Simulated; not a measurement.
# CuPd: restoring forces

CuPd is deformed so: atom 2 (Pd) moved by (0.050, 0.000, 0.000) Å. What stress and forces result, by LAPW, PAW and all-electron datasets made for the crystal?

Method: DFT PBE, scalar-relativistic.

## 1. The starting structure

Symmetry: Pm-3m, No. 221, cubic system. The conventional cell has a = 2.988 Å, b = 2.988 Å, c = 2.988 Å, α = 90.00°, β = 90.00°, γ = 90.00°. Cu (site symmetry m-3m) has 8 Pd at 2.59 Å as nearest neighbours. Pd (site symmetry m-3m) is surrounded by 8 Cu at 2.59 Å.

Coordinates:

```cif
data_structure
_symmetry_space_group_name_H-M 'Pm-3m'
_symmetry_Int_Tables_number 221
_cell_length_a 2.9880
_cell_length_b 2.9880
_cell_length_c 2.9880
_cell_angle_alpha 90.000
_cell_angle_beta 90.000
_cell_angle_gamma 90.000
_cell_volume 26.68
loop_
_atom_site_label
_atom_site_type_symbol
_atom_site_symmetry_multiplicity
_atom_site_Wyckoff_symbol
_atom_site_fract_x
_atom_site_fract_y
_atom_site_fract_z
_atom_site_occupancy
Cu1 Cu 1 a 0.00000 0.00000 0.00000 1
Pd1 Pd 1 b 0.50000 0.50000 0.50000 1
```

The file gives the conventional cell by its symmetry; the runs use the cell typed in the input.

Atoms are numbered in the order of the input: Cu1, Pd2.

## 2. After the deformation

Space group Pm-3m before, P4mm after.

## 3. All-electron LAPW

input.yaml reads:

```yaml
crystal:
  lattice:
    - [2.988, 0.0, 0.0]
    - [0.0, 2.988, 0.0]
    - [0.0, 0.0, 2.988]
  atoms:
    - { symbol: Cu, position: [0.0, 0.0, 0.0] }
    - { symbol: Pd, position: [0.5167336011, 0.5, 0.5] }
kpoints:
  mp_grid: { grid: [14, 14, 14] }
scf:
  occupations: { method: fermi_dirac, width: 0.03 }
hamiltonian:
  xc: pbe
  pseudopotentials: { kind: all_electron, lapw: { basis_error: 0.001 } }
output:
  forces: true
  stress: true
  eigenvalues: true
```

## 4. PAW on the default files

Edit input.yaml of step 3 so:

```diff
@@ -14,3 +14,3 @@
   xc: pbe
-  pseudopotentials: { kind: all_electron, lapw: { basis_error: 0.001 } }
+  pseudopotentials: { kind: paw }
 output:
@@ -19 +19,2 @@
   eigenvalues: true
+  efg: { contact_densities: true }
```

## 5. All-electron PAW on datasets made for the crystal

Edit input.yaml of step 4 so:

```diff
@@ -14,3 +14,3 @@
   xc: pbe
-  pseudopotentials: { kind: paw }
+  pseudopotentials: { kind: all_electron, datasets: crystal }
 output:
```

(Steps that only read results are left out.)

Before running it: what results should come out? Wanted: pressure; largest shear or deviatoric stress; force on Pd2 along the move.

The runs gave:

```
                                 quantity                                           value
                                 pressure  LAPW 4.54, PAW 4.60, crystal datasets 4.54 GPa
largest shear or deviatoric stress (LAPW)                                        0.15 GPa
              force on Pd2 along the move                                     -0.343 eV/Å
```

In words: The force on Pd2 points against the move, a stiffness of 6.86 eV/Å² with all periodic images moving together. No run of the undeformed cell stands beside it, so the pressure holds what the given cell had before the change. PAW: stress within 0.06 GPa of LAPW, forces within 1 meV/Å. Crystal datasets: stress within 0.01 GPa of LAPW, forces within 1 meV/Å.

Timing: 3 timed runs behind this (inputs of 2 atoms) took 9.2 to 69 s of wall time each, on one thread (processor not recorded). The program was a development build.
